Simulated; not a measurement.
# C3H7BS: the cost of one run

Program: the Python package of the program. Level of theory: MP2/cc-pVDZ. These are calculated values, not measurements.

### Step 1. Starting point

Bond lengths: C1–C2 1.466 Å, C2–S3 1.792 Å, C2–B4 1.652 Å, C2–C5 1.487 Å, B4–C5 1.658 Å, C1–H6 1.166 Å, C1–H7 1.089 Å, C1–H8 1.131 Å, S3–H9 1.407 Å, B4–H10 1.129 Å, C5–H11 1.097 Å, C5–H12 1.123 Å. Angles (14 of 22 angles, heavy atoms first): C1–C2–S3 116.9°, C1–C2–B4 119.2°, C1–C2–C5 117.5°, S3–C2–B4 112.2°, S3–C2–C5 116.6°, B4–C2–C5 63.5°, C2–B4–C5 53.4°, C2–C5–B4 63.1°, C2–C1–H6 111.1°, C2–C1–H7 112.8°, C2–C1–H8 112.5°, C2–S3–H9 95.5°, C2–B4–H10 151.7°, C5–B4–H10 154.0°.

The script holds or builds the structure itself.

### Step 2. The code

Contents of c3h7bs_bde.py:

```python
import dft as az


def energy_of(molecule, charge=0, unpaired=0):
    calc = molecule.calculation().basis(gaussian='cc-pVDZ').correlation('mp2')
    if charge:
        calc = calc.charge(charge)
    if unpaired:
        calc = calc.spin('collinear', total=unpaired)
    return calc.run(threads=1).report['free_energy_ev']

def without(molecule, index):
    rest = az.Crystal.molecule()
    for i, site in enumerate(molecule.cartesian_sites):
        if i != index:
            rest = rest.atom(site.symbol, site.position_ang)
    return rest

geometry_ang = [
    ('C', [-1.1839, 0.5324, 0.3439]),
    ('C', [0.2115, 0.1088, 0.1901]),
    ('S', [1.2568, 0.2176, 1.6411]),
    ('B', [1.0242, 0.4966, -1.1946]),
    ('C', [0.4905, -1.0086, -0.7504]),
    ('H', [-1.2495, 1.6461, 0.682]),
    ('H', [-1.725, -0.0552, 1.0839]),
    ('H', [-1.7464, 0.5325, -0.6375]),
    ('H', [0.554, -0.7461, 2.387]),
    ('H', [1.4449, 1.2494, -1.9228]),
    ('H', [-0.373, -1.3824, -1.3139]),
    ('H', [1.3728, -1.6462, -0.4747]),
]
molecule = az.Crystal.molecule()
for symbol, xyz in geometry_ang:
    molecule = molecule.atom(symbol, xyz)

whole = energy_of(molecule, 0)
hydrogen = energy_of(az.Crystal.molecule().atom('H', (0, 0, 0)), 0, 1)
print(f'E(molecule) = {whole:.5f} eV, E(H) = {hydrogen:.5f} eV')
for index in [7, 8, 9]:
    radical = energy_of(without(molecule, index), 0, 1)
    print(f'H{index}: homolysis {(radical + hydrogen - whole):.3f} eV')
```

### Step 3. The input behind the calls

The engine receives this input (first run):

```yaml
crystal:
  periodic: [false, false, false]
  atoms:
    - { symbol: C, position_ang: [-1.1839, 0.5324, 0.3439] }
    - { symbol: C, position_ang: [0.2115, 0.1088, 0.1901] }
    - { symbol: S, position_ang: [1.2568, 0.2176, 1.6411] }
    - { symbol: B, position_ang: [1.0242, 0.4966, -1.1946] }
    - { symbol: C, position_ang: [0.4905, -1.0086, -0.7504] }
    - { symbol: H, position_ang: [-1.2495, 1.6461, 0.682] }
    - { symbol: H, position_ang: [-1.725, -0.0552, 1.0839] }
    - { symbol: H, position_ang: [-1.7464, 0.5325, -0.6375] }
    - { symbol: H, position_ang: [0.554, -0.7461, 2.387] }
    - { symbol: H, position_ang: [1.4449, 1.2494, -1.9228] }
    - { symbol: H, position_ang: [-0.373, -1.3824, -1.3139] }
    - { symbol: H, position_ang: [1.3728, -1.6462, -0.4747] }
basis:
  gaussian:
    orbitals: cc-pVDZ
correlation:
  method: mp2
```

### Step 4. The run

Launch:

```bash
$ python c3h7bs_bde.py
```

What time and memory should one allow on 1 thread of Arm Neoverse V1, shared host?

About 14 s, with a peak of 0.31 GiB.
